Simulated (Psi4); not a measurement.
# SnCl2F2 (SMILES [F][Sn]([F])([Cl])[Cl]): DSD-PBEP86/def2-SVP (core potential, density fitting for correlation)

Aim: the energy change on altering one bond length of SnCl2F2 at DSD-PBEP86/def2-SVP (core potential, density fitting for correlation), from 2 runs. 

Program for the calculation: Psi4 1.11.

11 further runs of the same task are left out: 10 that didn't finish, 1 set aside as unsound or not needed.

**1. The structure to begin with**

The species is SnCl2F2 (5 atoms), meant as a singlet with charge 0. As SMILES, `[F][Sn]([F])([Cl])[Cl]`. The shape is that of a PBE0-D4/def2-TZVP optimisation.

Bond lengths: F1–Sn2 1.887 Å, Sn2–F3 1.887 Å, Sn2–Cl4 2.271 Å, Sn2–Cl5 2.271 Å. Angles: F1–Sn2–F3 105.5°, F1–Sn2–Cl4 109.3°, F1–Sn2–Cl5 109.3°, F3–Sn2–Cl4 109.2°, F3–Sn2–Cl5 109.2°, Cl4–Sn2–Cl5 114.0°.

**2. A single-point energy at DSD-PBEP86/def2-SVP (core potential, density fitting for correlation)**

The input, cl2f2sn.xyz:

```xyz
5
Cl2F2Sn
F     -0.136000    -0.318500     1.871500
Sn     0.031600    -0.036600     0.013600
F      1.509000    -1.080200    -0.523100
Cl    -1.837700    -0.793000    -1.030000
Cl     0.483000     2.154700    -0.373400
```

The input, calc.py:

```python
import psi4

psi4.set_memory(2200000000)
psi4.set_num_threads(1)
psi4.set_output_file('cl2f2sn.out', False)

with open('cl2f2sn.xyz') as f:
    atoms = ''.join(f.readlines()[2:])
geom = psi4.geometry('0 1\n' + atoms + 'symmetry c1\nno_reorient\nno_com')

psi4.set_options({
    'puream': True,
    'e_convergence': 1e-09,
    'd_convergence': 1e-08,
    'scf_type': 'pk',
    'dft_radial_points': 99,
    'dft_spherical_points': 590,
    'num_frozen_docc': 16,
})

result = psi4.energy('dsd-pbep86/def2-SVP', molecule=geom)
print('E =', round(result, 9))
```

On the command line:

```
python calc.py
```

cl2f2sn.out:

```text
[...]
    !!!  WARNING: ECP capability is in beta. Please check occupations closely.  !!!
[...]
  Running in c1 symmetry.
[...]
  Nuclear repulsion =  435.160608896010217
[...]
  Multiplicity = 1
[...]
  Nalpha       = 37
  Nbeta        = 37
[...]
    Number of basis functions: 90
[...]
   @RKS iter   1: -1332.10051070922009   -1.92331e+00   6.24309e-03 DIIS/ADIIS
[...]
   @RKS iter  11: -1332.22319234531187   -2.47837e-11   8.32599e-09 DIIS
[...]
    Orbital Energies [Eh]
    ---------------------
    Doubly Occupied:
       1A   -103.686633     2A   -103.686605     3A    -25.726403
       4A    -25.726370     5A    -10.222832     6A    -10.222824
       7A     -7.794809     8A     -7.794800     9A     -7.789971
      10A     -7.789964    11A     -7.789962    12A     -7.789958
      13A     -5.722879    14A     -3.968542    15A     -3.967319
      16A     -3.966732    17A     -1.442773    18A     -1.431584
      19A     -1.353715    20A     -1.344402    21A     -1.343917
      22A     -1.331357    23A     -1.304944    24A     -1.041257
      25A     -1.025016    26A     -0.685766    27A     -0.596938
      28A     -0.591094    29A     -0.590388    30A     -0.569808
      31A     -0.560303    32A     -0.539055    33A     -0.502611
      34A     -0.470152    35A     -0.468741    36A     -0.461497
[...]
  @RKS Final Energy: -1332.22319234531187
   => Energetics <=
    Nuclear Repulsion Energy =            435.1606088960102170
    One-Electron Energy =               -2791.9666847419448459
    Two-Electron Energy =                1051.8255467920398587
    DFT Exchange-Correlation Energy =     -27.2426632914171698
    Empirical Dispersion Energy =           0.0000000000000000
    VV10 Nonlocal Energy =                  0.0000000000000000
    Total Energy =                      -1332.2231923453118725
[...]
 Multipole Moments:
 ------------------------------------------------------------------------------------
     Multipole            Electronic (a.u.)      Nuclear  (a.u.)        Total (a.u.)
 ------------------------------------------------------------------------------------
 L = 1.  Multiply by 2.5417464519 to convert [e a0] to [Debye]
 Dipole X            :         18.4817798          -18.8551204           -0.3733405
 Dipole Y            :        -18.0571814           18.4350342            0.3778528
 Dipole Z            :         21.2100404          -21.5863415           -0.3763011
 Magnitude           :                                                    0.6509673
[...]
```

On the terminal:

```text
E = -1332.610739829
```

Run time: 7.2 s. Hardware: 1 thread of Intel Xeon 6975P-C (Granite Rapids), shared host; peak memory 0.82 GiB.

**3. The distorted shape at the same level**

The input, cl2f2sn.py:

```python
import psi4

psi4.set_memory(2200000000)
psi4.set_num_threads(1)
psi4.set_output_file('output.dat', False)

molecule = psi4.geometry("""
0 1
F      2.56890692     0.54160874     5.11428108
Sn     2.88562502     1.07432253     1.60335892
F      5.67750640    -0.89779565     0.58914291
Cl    -3.47274970    -1.49855282    -1.94641791
Cl     3.73864739     5.21527939     0.87203491
units au
symmetry c1
""")

psi4.set_options({
    'puream': True,
    'e_convergence': 1e-09,
    'd_convergence': 1e-08,
    'scf_type': 'pk',
    'dft_radial_points': 99,
    'dft_spherical_points': 590,
    'num_frozen_docc': 16,
})

e_tot, wfn = psi4.energy("dsd-pbep86/def2-SVP", return_wfn=True)
print(f'dsd-pbep86/def2-SVP energy: {e_tot:.10f} Eh')
for k, v in sorted(psi4.core.scalar_variables().items()):
    print(f'{k:45s} {v:18.10f}')
```

On the command line:

```
python cl2f2sn.py
```

output.dat:

```text
[...]
    !!!  WARNING: ECP capability is in beta. Please check occupations closely.  !!!
[...]
  Running in c1 symmetry.
[...]
  Nuclear repulsion =  368.963089853878898
[...]
  Multiplicity = 1
[...]
  Nalpha       = 37
  Nbeta        = 37
[...]
    Number of basis functions: 90
[...]
   @RKS iter   1: -1331.78177993044142   -2.01727e+00   7.00645e-03 DIIS/ADIIS
[...]
   @RKS iter  17: -1332.04514416871143   -3.86535e-12   3.32789e-09 DIIS
[...]
    Orbital Energies [Eh]
    ---------------------
    Doubly Occupied:
       1A   -103.720328     2A   -103.615658     3A    -25.758105
       4A    -25.758075     5A    -10.256226     6A    -10.146671
       7A     -7.828309     8A     -7.823148     9A     -7.822996
      10A     -7.719783    11A     -7.713445    12A     -7.713439
      13A     -5.757951    14A     -4.003793    15A     -4.000888
      16A     -4.000345    17A     -1.472779    18A     -1.461305
      19A     -1.383180    20A     -1.377946    21A     -1.376508
      22A     -1.360471    23A     -1.335960    24A     -1.062547
      25A     -0.917966    26A     -0.707399    27A     -0.621211
      28A     -0.617434    29A     -0.611670    30A     -0.596700
      31A     -0.588752    32A     -0.551080    33A     -0.496237
      34A     -0.493248    35A     -0.377215    36A     -0.377184
[...]
  @RKS Final Energy: -1332.04514416871143
   => Energetics <=
    Nuclear Repulsion Energy =            368.9630898538788983
    One-Electron Energy =               -2659.2235931760314998
    Two-Electron Energy =                 985.4140223530821459
    DFT Exchange-Correlation Energy =     -27.1986631996410324
    Empirical Dispersion Energy =           0.0000000000000000
    VV10 Nonlocal Energy =                  0.0000000000000000
    Total Energy =                      -1332.0451441687114311
[...]
 Multipole Moments:
 ------------------------------------------------------------------------------------
     Multipole            Electronic (a.u.)      Nuclear  (a.u.)        Total (a.u.)
 ------------------------------------------------------------------------------------
 L = 1.  Multiply by 2.5417464519 to convert [e a0] to [Debye]
 Dipole X            :         25.0715511          -24.0596858            1.0118652
 Dipole Y            :         -0.7228370            1.7603744            1.0375374
 Dipole Z            :         17.4565584          -17.0911055            0.3654529
 Magnitude           :                                                    1.4946273
[...]
```

Standard output:

```text
dsd-pbep86/def2-SVP energy: -1332.4596289759 Eh
CURRENT ENERGY                                  -1332.4596289759
CURRENT REFERENCE ENERGY                        -1332.0451441687
DD SOLVATION ENERGY                                 0.0000000000
DFT FUNCTIONAL TOTAL ENERGY                     -1332.0451441687
DFT TOTAL ENERGY                                -1332.4596289759
DFT VV10 ENERGY                                     0.0000000000
DFT XC ENERGY                                     -27.1986631996
DOUBLE-HYBRID CORRECTION ENERGY                    -0.4144848072
DSD-PBEP86 DOUBLE-HYBRID CORRECTION ENERGY         -0.4144848072
DSD-PBEP86 TOTAL ENERGY                         -1332.4596289759
GRID ELECTRONS ALPHA                               36.9999966571
GRID ELECTRONS BETA                                36.9999966571
GRID ELECTRONS TOTAL                               73.9999933143
NUCLEAR REPULSION ENERGY                          368.9630898539
ONE-ELECTRON ENERGY                             -2659.2235931760
PCM POLARIZATION ENERGY                             0.0000000000
PE ENERGY                                           0.0000000000
SCF ITERATION ENERGY                            -1332.0451441687
SCF ITERATIONS                                     17.0000000000
SCF TOTAL ENERGY                                -1332.0451441687
TWO-ELECTRON ENERGY                               985.4140223531
XC GRID RADIAL POINTS                              99.0000000000
XC GRID SPHERICAL POINTS                          590.0000000000
XC GRID TOTAL POINTS                           276882.0000000000
```

Run time: 8.1 s. Hardware: 1 thread of Intel Xeon 6975P-C (Granite Rapids), shared host; peak memory 0.76 GiB.

**4. Results**

Level: DSD-PBEP86/def2-SVP (core potential, density fitting for correlation), 16 core orbitals frozen.

| quantity | value |
| --- | --- |
| first shape: total energy | -1332.61074 Eh |
| first shape: HOMO energy (SCF part's orbitals) | -12.41 eV |
| first shape: LUMO energy (SCF part's orbitals) | -0.85 eV |
| first shape: HOMO–LUMO gap (SCF part's orbitals) | 11.56 eV |
| distorted shape: total energy | -1332.45963 Eh |
| distorted shape: HOMO energy (SCF part's orbitals) | -9.33 eV |
| distorted shape: LUMO energy (SCF part's orbitals) | -5.32 eV |
| distorted shape: HOMO–LUMO gap (SCF part's orbitals) | 4.01 eV |
| energy change with the Sn2–Cl4 bond stretched from 2.271 to 4.087 Å | 4.112 eV |

What this shows: With the Sn2–Cl4 bond stretched from 2.271 to 4.087 Å the energy rises by 4.11 eV (397 kJ/mol). The first shape isn't relaxed at this level, so the change isn't measured from a minimum. A restricted reference can't describe the breaking bond well at this length.
